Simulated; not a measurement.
# K3Hg: from a guess to a relaxed structure, part 3 of 3

The task: take a trial cell of K3Hg to zero force and stress.

DFT PBE, scalar-relativistic, plane waves, PAW. The steps go on from the part before.

**5. Relaxation repeated from the relaxed cell**

The input, input.yaml:

```yaml
crystal:
  lattice:
    - [7.9171194502, 0.0, 0.0]
    - [0.0, 7.9171194502, 0.0]
    - [0.0, 0.0, 4.227502782]
  atoms:
    - { symbol: K, position: [0.0, 0.5, 0.0] }
    - { symbol: K, position: [0.5, 0.0, 0.0] }
    - { symbol: K, position: [0.0, 0.0, 0.0] }
    - { symbol: Hg, position: [0.5, 0.5, 0.0] }
basis:
  ecutwfc: 420
kpoints:
  mp_grid: { grid: [6, 6, 12] }
hamiltonian:
  xc: pbe
scf:
  occupations: { method: gaussian, width: 0.1 }
output:
  forces: true
  stress: true
  eigenvalues: true
relax:
  adjacent_minimum: "off"
  f_tol: 0.01
  max_steps: 80
  cell: { stress_tol: 0.05 }
```

The run is started by

```console
> dft run input.yaml --threads 1 --pin off --max-ram 2560MiB --backend cpu --events-out ev --progress --plain --runs-dir out
```

The program printed, shortened:

```text
Warning: RAYON_NUM_THREADS=1 ignored (pool sized by the plan → 1); use --threads N
[...]
Pseudopotentials: kind: paw
Pseudopotential: K, paw, valence charge 9, recommended cutoff 420 eV (normal), K.paw
Pseudopotential: Hg, paw, valence charge 20, recommended cutoff 420 eV (normal), Hg.paw
Functional definition: PBE
[...]
Crystal: 4 atoms, lattice volume = 264.983 Å³
[...]
--- Relaxed structure (1 steps of the walk, 1 accepted, 1 SCFs on fresh bases) ---
  F+E_penalty+E_count = -18426.47970658 eV   max|allowed force component| = 2.919e-29 eV/Å   (the final SCF, on the basis selected at the relaxed cell)
  cell:  # Å, volume = 264.9832 Å³
    - [7.9171194502, 0.0, 0.0]
    - [0.0, 7.9171194502, 0.0]
    - [0.0, 0.0, 4.227502782]
  atoms:
    - { symbol: K, position: [0.0, 0.5, 0.0] }
    - { symbol: K, position: [0.5, 0.0, 0.0] }
    - { symbol: K, position: [0.0, 0.0, 0.0] }
    - { symbol: Hg, position: [0.5, 0.5, 0.0] }
```

It took 2 min on 1 thread of Arm Neoverse N1, shared host; peak memory 0.69 GiB.

Relaxation path:

| step | E - E(step 1) (eV/cell) | largest force component (eV/Å) | pressure (GPa) | volume (Å³) |
| --- | --- | --- | --- | --- |
| 1 | 0.0000 | 0.0000 | 0.00 | 264.98 |
| 2 | 0.0000 | 0.0000 | 0.00 | 264.98 |

Step 1 is the start. Step 2 repeats the geometry before it on a plane-wave basis chosen anew for that cell, so its energy need not be comparable with the rows above.

|  | before | after | change |
| --- | --- | --- | --- |
| a (Å) | 7.917 | 7.917 | 0.0 % |
| b (Å) | 7.917 | 7.917 | 0.0 % |
| c (Å) | 4.228 | 4.228 | 0.0 % |
| volume (Å³/atom) | 66.25 | 66.25 | 0.0 % |
| shortest distance (Å) | 3.959 | 3.959 | 0.0 % |
| space group (0.01 Å) | P4/mmm | P4/mmm | same |

Forces and stress were held to the start's 16 operations: a distortion of lower symmetry was not tested.

**6. Summary of results**

The summary covers parts 1 to 3. Changes of volume or cell count from the first structure of part 1.

```
                              quantity                                                                      value
symmetry at the end (tolerance 0.05 Å)                                               space group P4/mmm (No. 123)
                     conventional cell  a = 7.917 Å, b = 7.917 Å, c = 4.228 Å, α = 90.00°, β = 90.00°, γ = 90.00°
                                volume                                                              66.25 Å³/atom
              energy over the elements                                                              +0.08 eV/atom
                       gap on the mesh                                                               none (metal)
```

What this shows: The space group P4/mmm (No. 123) is kept, and the volume per atom grows by 11.5 % from the first guess. The formation energy is positive, so the separate elements lie lower. No finished test with a distortion of lower symmetry is shown, so the end may be a saddle point. Spin-orbit coupling is left out for Hg.
